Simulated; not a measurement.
# ThSb: a line through a two-coordinate scan

Aim: follow the energy of ThSb (Fm-3m, No. 225; 2 atoms in the cell) along one coordinate, amplitude of mode 4 (162 cm⁻¹), with the other held at equal normal strain along x, y and z = −0.83 %.

Computed with an electronic-structure code (DFT PBEsol, scalar-relativistic, plane waves, PAW, unless a step's input says otherwise).

### 1 The system as given

The structure is cubic, space group Fm-3m (No. 225). Conventional cell: a = 6.294 Å, b = 6.294 Å, c = 6.294 Å, α = 90.00°, β = 90.00°, γ = 90.00°. Th (site symmetry m-3m) is surrounded by 6 Sb at 3.15 Å. Sb (site symmetry m-3m) is surrounded by 6 Th at 3.15 Å.

Structure file:

```
Th Sb
1.0
     0.00000    3.14710    3.14710
     3.14710    0.00000    3.14710
     3.14710    3.14710    0.00000
Th Sb
1 1
Cartesian
  3.1471 3.1471 3.1471
  0.0000 0.0000 0.0000
```

This cell was relaxed beforehand with the same method: volume 31.17 Å³/atom, gap on the mesh none (metal).

### 2 What is varied

The energy is mapped over a normal mode and a strain (zone-centre modes of the cell shown) (x along [1 0 0], y along [0 1 0], z along [0 0 1] of the conventional cell).

- amplitude of mode 4 (162 cm⁻¹), largest displacement in the unstrained cell: 11 values from −0.129 to 0.129 Å
- equal normal strain along x, y and z: 7 values from −2.50 to 2.50 %

Nothing else is relaxed (the pattern is fixed in fractional coordinates). Energies count from the relaxed high-symmetry cell. Points are written as (first, second).

The modes come from a phonon run on the reference cell, made beforehand.

The patterns, per unit of each coordinate (Å):

```csv
atom,x1,y1,z1
Th1,-0.525,0.000,0.000
Sb2,1.000,0.000,0.000
```

### 3 The run at (−0.129 Å, −0.83 %)

input.yaml

```yaml
crystal:
  lattice:
    - [0.0, 3.1209816322, 3.1209816322]
    - [3.1209816322, 0.0, 3.1209816322]
    - [3.1209816322, 3.1209816322, 0.0]
  atoms:
    - { symbol: Th, position: [0.4892453841, 0.5107546159, 0.5107546159] }
    - { symbol: Sb, position: [0.0204950421, -0.0204950421, -0.0204950421] }
basis:
  ecutwfc: 420
kpoints:
  mp_grid: { grid: [12, 12, 12] }
hamiltonian:
  xc: pbesol
scf:
  occupations: { method: gaussian, width: 0.15 }
output:
  forces: true
  stress: true
  eigenvalues: true
```

The run is started by

```sh
dft run input.yaml --threads 2 --pin off --max-ram 5120MiB --backend cpu --events-out ev --progress --plain --runs-dir out
```

Output, shortened:

```text
Warning: RAYON_NUM_THREADS=2 ignored (pool sized by the plan → 2); use --threads N
[...]
Pseudopotentials: kind: paw
Pseudopotential: Th, paw, valence charge 12, recommended cutoff 420 eV (normal), Th.paw
Pseudopotential: Sb, paw, valence charge 15, recommended cutoff 420 eV (normal), Sb.paw
Functional definition: PBEsol
[...]
Crystal: 2 atoms, lattice volume = 60.800 Å³
Basis set: ecut = 420 eV, 1243 PW (Γ), exchange–correlation on 60×60×60 points (8 copies of the dense FFT grid, shifted against one another)
Bands: 18, of which v1, the nominal top of the filled ones, is band 14 counted from 1 (13 counted from 0)
Symmetry: 8 space group operations
Space group: I4mm (ITA 107), of the structure as read, at distance tolerance 3.9e-5 Å
k-points: 163 of 1728 (time reversal used)
[...]
SCF iter   1: F=—  HF=-19465.848535 eV  |F-HF|=—  |Δ(HF+E_count)|=         —  Δρ=2.42e-3  dr2=1.77e-3  ethr=1.77e-3  ⟨swp⟩=4.8  Hψ=12811  notcnv=0
[...]
SCF iter   7: F=-19465.846614 eV  HF=-19465.846614 eV  |F-HF|=1.34e-8  |Δ(HF+E_count)|=   9.56e-8  Δρ=6.00e-6  dr2=1.36e-8  ethr=3.70e-10  ⟨swp⟩=6.2  Hψ=13298  notcnv=0
[...]
SCF converged after 7 iterations
Free energy (F): -19465.846614 eV
[...]
E sigma→0 (E₀):  -19465.839125 eV
Entropy (-TS):   -0.014979 eV (-7.489 meV/atom)
Fermi energy:    13.372013 eV
[...]
--- Forces (eV/Å), atoms counted from 1 ---
  atom   1  Th    -1.73236617     0.00000000     0.00000000
  atom   2  Sb     1.73236849     0.00000000     0.00000000
[...]
--- Stress (GPa, compression-positive) ---
        6.294282       0.000000       0.000000
        0.000000       2.030894      -0.000000
        0.000000      -0.000000       2.030894
  P = ⅓ Tr σ = 3.4520 GPa (34.520 kbar)
--- Band table (eV; the first three rows and the last of 163) ---
  k-point 0: bands = ["-26.6641", "-15.1861", "-15.1717", "-15.1269", "-15.1269", "-15.1211", "-4.4961", "-4.4563", "-4.4563", "2.8130", "12.0481", "12.0481", "12.1045", "13.3742", "13.5058", "13.5058", "14.3482", "14.3797"]
[...]
```

Wall time 9.2 s (2 threads of Arm Neoverse V1, shared host); peak memory 0.49 GiB.

That is 175 meV from the zero.

### 4 Grid point (−0.103 Å, −0.83 %)

Changes to input.yaml since step 3:

```diff
@@ -6,4 +6,4 @@
   atoms:
-    - { symbol: Th, position: [0.4892453841, 0.5107546159, 0.5107546159] }
-    - { symbol: Sb, position: [0.0204950421, -0.0204950421, -0.0204950421] }
+    - { symbol: Th, position: [0.4913963073, 0.5086036927, 0.5086036927] }
+    - { symbol: Sb, position: [0.0163960337, -0.0163960337, -0.0163960337] }
 basis:
```

The run is started by

```sh
dft run input.yaml --threads 2 --pin off --max-ram 5120MiB --backend cpu --events-out ev --progress --plain --runs-dir out
```

Output, shortened:

```text
[...]
SCF converged after 7 iterations
Free energy (F): -19465.906832 eV
[...]
E sigma→0 (E₀):  -19465.899463 eV
Entropy (-TS):   -0.014737 eV (-7.368 meV/atom)
Fermi energy:    13.373443 eV
[...]
--- Forces (eV/Å), atoms counted from 1 ---
  atom   1  Th    -1.35828329     0.00000000     0.00000000
  atom   2  Sb     1.35828639     0.00000000     0.00000000
[...]
--- Stress (GPa, compression-positive) ---
        4.849578       0.000000       0.000000
        0.000000       2.130077       0.000000
        0.000000       0.000000       2.130077
  P = ⅓ Tr σ = 3.0366 GPa (30.366 kbar)
--- Band table (eV; the first three rows and the last of 163) ---
  k-point 0: bands = ["-26.6662", "-15.1753", "-15.1662", "-15.1188", "-15.1188", "-15.1151", "-4.4848", "-4.4595", "-4.4595", "2.8118", "12.1086", "12.1086", "12.1462", "13.3713", "13.4601", "13.4601", "14.3492", "14.3769"]
[...]
```

It took 8.9 s on 2 threads of Arm Neoverse V1, shared host; peak memory 0.49 GiB.

On the map this point reads 115 meV.

### 5 Point (−0.077 Å, −0.83 %)

Changes to input.yaml since step 4:

```diff
@@ -6,4 +6,4 @@
   atoms:
-    - { symbol: Th, position: [0.4913963073, 0.5086036927, 0.5086036927] }
-    - { symbol: Sb, position: [0.0163960337, -0.0163960337, -0.0163960337] }
+    - { symbol: Th, position: [0.4935472305, 0.5064527695, 0.5064527695] }
+    - { symbol: Sb, position: [0.0122970253, -0.0122970253, -0.0122970253] }
 basis:
```

The run is started by

```sh
dft run input.yaml --threads 2 --pin off --max-ram 5120MiB --backend cpu --events-out ev --progress --plain --runs-dir out
```

Output, shortened:

```text
Warning: RAYON_NUM_THREADS=2 ignored (pool sized by the plan → 2); use --threads N
[...]
[... 4 set-up lines as earlier in the session ...]
[...]
Crystal: 2 atoms, lattice volume = 60.800 Å³
Basis set: ecut = 420 eV, 1243 PW (Γ), exchange–correlation on 60×60×60 points (8 copies of the dense FFT grid, shifted against one another)
Bands: 18, of which v1, the nominal top of the filled ones, is band 14 counted from 1 (13 counted from 0)
[... 2 set-up lines as earlier in the session ...]
k-points: 163 of 1728 (time reversal used)
[...]
SCF iter   1: F=—  HF=-19465.954796 eV  |F-HF|=—  |Δ(HF+E_count)|=         —  Δρ=2.21e-3  dr2=1.56e-3  ethr=1.77e-3  ⟨swp⟩=4.8  Hψ=12803  notcnv=0
[...]
SCF iter   7: F=-19465.952835 eV  HF=-19465.952835 eV  |F-HF|=5.64e-9  |Δ(HF+E_count)|=   5.31e-8  Δρ=4.05e-6  dr2=5.95e-9  ethr=3.70e-10  ⟨swp⟩=5.9  Hψ=12113  notcnv=0
[...]
SCF converged after 7 iterations
Free energy (F): -19465.952835 eV
[...]
E sigma→0 (E₀):  -19465.945552 eV
Entropy (-TS):   -0.014567 eV (-7.283 meV/atom)
Fermi energy:    13.374781 eV
[...]
--- Forces (eV/Å), atoms counted from 1 ---
  atom   1  Th    -1.00280505     0.00000000    -0.00000000
  atom   2  Sb     1.00280772     0.00000000     0.00000000
[...]
--- Stress (GPa, compression-positive) ---
        3.734949       0.000000       0.000000
        0.000000       2.208609       0.000000
        0.000000       0.000000       2.208609
  P = ⅓ Tr σ = 2.7174 GPa (27.174 kbar)
--- Band table (eV; the first three rows and the last of 163) ---
  k-point 0: bands = ["-26.6679", "-15.1670", "-15.1620", "-15.1126", "-15.1126", "-15.1106", "-4.4761", "-4.4620", "-4.4620", "2.8110", "12.1590", "12.1590", "12.1810", "13.3690", "13.4213", "13.4213", "14.3500", "14.3747"]
[...]
```

Wall time 9.2 s (2 threads of Arm Neoverse V1, shared host); peak memory 0.49 GiB.

Energy on the map's scale: 69 meV.

### 6 Point (−0.052 Å, −0.83 %)

Changes to input.yaml since step 5:

```diff
@@ -6,4 +6,4 @@
   atoms:
-    - { symbol: Th, position: [0.4935472305, 0.5064527695, 0.5064527695] }
-    - { symbol: Sb, position: [0.0122970253, -0.0122970253, -0.0122970253] }
+    - { symbol: Th, position: [0.4956981537, 0.5043018463, 0.5043018463] }
+    - { symbol: Sb, position: [0.0081980168, -0.0081980168, -0.0081980168] }
 basis:
```

The run is started by

```sh
dft run input.yaml --threads 2 --pin off --max-ram 5120MiB --backend cpu --events-out ev --progress --plain --runs-dir out
```

Output, shortened:

```text
[...]
SCF converged after 6 iterations
Free energy (F): -19465.985253 eV
[...]
E sigma→0 (E₀):  -19465.978016 eV
Entropy (-TS):   -0.014473 eV (-7.237 meV/atom)
Fermi energy:    13.375853 eV
[...]
--- Forces (eV/Å), atoms counted from 1 ---
  atom   1  Th    -0.66103151     0.00000000    -0.00000000
  atom   2  Sb     0.66102746     0.00000000     0.00000000
[...]
--- Stress (GPa, compression-positive) ---
        2.943084       0.000000       0.000000
        0.000000       2.265714       0.000000
        0.000000       0.000000       2.265714
  P = ⅓ Tr σ = 2.4915 GPa (24.915 kbar)
--- Band table (eV; the first three rows and the last of 163) ---
  k-point 0: bands = ["-26.6690", "-15.1608", "-15.1585", "-15.1078", "-15.1078", "-15.1069", "-4.4700", "-4.4637", "-4.4637", "2.8106", "12.1972", "12.1972", "12.2073", "13.3673", "13.3914", "13.3914", "14.3506", "14.3733"]
[...]
```

It took 9 s on 2 threads of Arm Neoverse V1, shared host; peak memory 0.49 GiB.

On the map this point reads 37 meV.

### 7 Grid point (−0.026 Å, −0.83 %)

Changes to input.yaml since step 6:

```diff
@@ -6,4 +6,4 @@
   atoms:
-    - { symbol: Th, position: [0.4956981537, 0.5043018463, 0.5043018463] }
-    - { symbol: Sb, position: [0.0081980168, -0.0081980168, -0.0081980168] }
+    - { symbol: Th, position: [0.4978490768, 0.5021509232, 0.5021509232] }
+    - { symbol: Sb, position: [0.0040990084, -0.0040990084, -0.0040990084] }
 basis:
```

The run is started by

```sh
dft run input.yaml --threads 2 --pin off --max-ram 5120MiB --backend cpu --events-out ev --progress --plain --runs-dir out
```

Output, shortened:

```text
Warning: RAYON_NUM_THREADS=2 ignored (pool sized by the plan → 2); use --threads N
[...]
[... 4 set-up lines as earlier in the session ...]
[...]
Crystal: 2 atoms, lattice volume = 60.800 Å³
Basis set: ecut = 420 eV, 1243 PW (Γ), exchange–correlation on 60×60×60 points (8 copies of the dense FFT grid, shifted against one another)
Bands: 18, of which v1, the nominal top of the filled ones, is band 14 counted from 1 (13 counted from 0)
[... 2 set-up lines as earlier in the session ...]
k-points: 163 of 1728 (time reversal used)
[...]
SCF iter   1: F=—  HF=-19466.006511 eV  |F-HF|=—  |Δ(HF+E_count)|=         —  Δρ=2.10e-3  dr2=1.47e-3  ethr=1.77e-3  ⟨swp⟩=4.8  Hψ=12817  notcnv=0
[...]
SCF iter   6: F=-19466.004529 eV  HF=-19466.004529 eV  |F-HF|=6.45e-8  |Δ(HF+E_count)|=   1.21e-7  Δρ=1.32e-5  dr2=8.55e-8  ethr=3.70e-10  ⟨swp⟩=5.2  Hψ=14673  notcnv=0
[...]
SCF converged after 6 iterations
Free energy (F): -19466.004529 eV
[...]
E sigma→0 (E₀):  -19465.997312 eV
Entropy (-TS):   -0.014433 eV (-7.216 meV/atom)
Fermi energy:    13.376493 eV
[...]
--- Forces (eV/Å), atoms counted from 1 ---
  atom   1  Th    -0.32828037     0.00000000    -0.00000000
  atom   2  Sb     0.32827891     0.00000000     0.00000000
[...]
--- Stress (GPa, compression-positive) ---
        2.469546       0.000000       0.000000
        0.000000       2.300368       0.000000
        0.000000       0.000000       2.300368
  P = ⅓ Tr σ = 2.3568 GPa (23.568 kbar)
--- Band table (eV; the first three rows and the last of 163) ---
  k-point 0: bands = ["-26.6698", "-15.1574", "-15.1568", "-15.1053", "-15.1053", "-15.1051", "-4.4663", "-4.4648", "-4.4648", "2.8103", "12.2211", "12.2211", "12.2237", "13.3663", "13.3725", "13.3725", "14.3509", "14.3723"]
[...]
```

Wall time 8.7 s (2 threads of Arm Neoverse V1, shared host); peak memory 0.49 GiB.

Energy on the map's scale: 17 meV.

### 8 Grid point (0.000 Å, −0.83 %)

Changes to input.yaml since step 7:

```diff
@@ -6,4 +6,4 @@
   atoms:
-    - { symbol: Th, position: [0.4978490768, 0.5021509232, 0.5021509232] }
-    - { symbol: Sb, position: [0.0040990084, -0.0040990084, -0.0040990084] }
+    - { symbol: Th, position: [0.5, 0.5, 0.5] }
+    - { symbol: Sb, position: [0.0, 0.0, 0.0] }
 basis:
```

The run is started by

```sh
dft run input.yaml --threads 2 --pin off --max-ram 5120MiB --backend cpu --events-out ev --progress --plain --runs-dir out
```

Output, shortened:

```text
[...]
SCF converged after 6 iterations
Free energy (F): -19466.010925 eV
[...]
E sigma→0 (E₀):  -19466.003714 eV
Entropy (-TS):   -0.014422 eV (-7.211 meV/atom)
Fermi energy:    13.376707 eV
[...]
--- Forces (eV/Å), atoms counted from 1 ---
  atom   1  Th     0.00000000    -0.00000000     0.00000000
  atom   2  Sb    -0.00000000     0.00000000     0.00000000
[...]
--- Stress (GPa, compression-positive) ---
        2.311989       0.000000      -0.000000
        0.000000       2.311989      -0.000000
       -0.000000       0.000000       2.311989
  P = ⅓ Tr σ = 2.3120 GPa (23.120 kbar)
--- Band table (eV; the first three rows and the last of 72) ---
  k-point 0: bands = ["-26.6700", "-15.1562", "-15.1562", "-15.1044", "-15.1044", "-15.1044", "-4.4651", "-4.4651", "-4.4651", "2.8102", "12.2292", "12.2292", "12.2292", "13.3660", "13.3660", "13.3660", "14.3511", "14.3720"]
[...]
```

It took 2.4 s on 2 threads of Arm Neoverse V1, shared host; peak memory 0.39 GiB.

Energy on the map's scale: 11 meV.

### 9 The line in numbers

| amplitude of mode 4 (162 cm⁻¹), largest displacement in the unstrained cell (Å) | step | energy (meV) | slope (meV per Å) | pressure (GPa) | largest force on an atom (eV/Å) |
| --- | --- | --- | --- | --- | --- |
| −0.129 | 3 | 175 | −2619 | 3.45 | 1.73 |
| −0.103 | 4 | 115 | −2054 | 3.04 | 1.36 |
| −0.077 | 5 | 69 | −1516 | 2.72 | 1.00 |
| −0.052 | 6 | 37 | −1000 | 2.49 | 0.66 |
| −0.026 | 7 | 17 | −496 | 2.36 | 0.33 |
| 0.000 | 8 | 11 | 0 | 2.31 | 0.00 |
| 0.026 | – | 17 | 496 | 2.36 | 0.33 |
| 0.052 | – | 37 | 1000 | 2.49 | 0.66 |
| 0.077 | – | 69 | 1516 | 2.72 | 1.00 |
| 0.103 | – | 115 | 2054 | 3.04 | 1.36 |
| 0.129 | – | 175 | 2619 | 3.45 | 1.73 |

Energies count from the relaxed high-symmetry cell. Rows without a step come from runs not printed here or follow by symmetry. Slopes come from the forces and the stress, not from differences of energies.

In words: The lowest point of the line is at 0.000 Å, 11 meV from the zero. The highest point, at −0.129 Å, lies 164 meV above the lowest. This is one cut through a surface in two coordinates; the map's lowest point lies off it. Spin-orbit coupling is left out, which matters for the bands of Sb, Th.
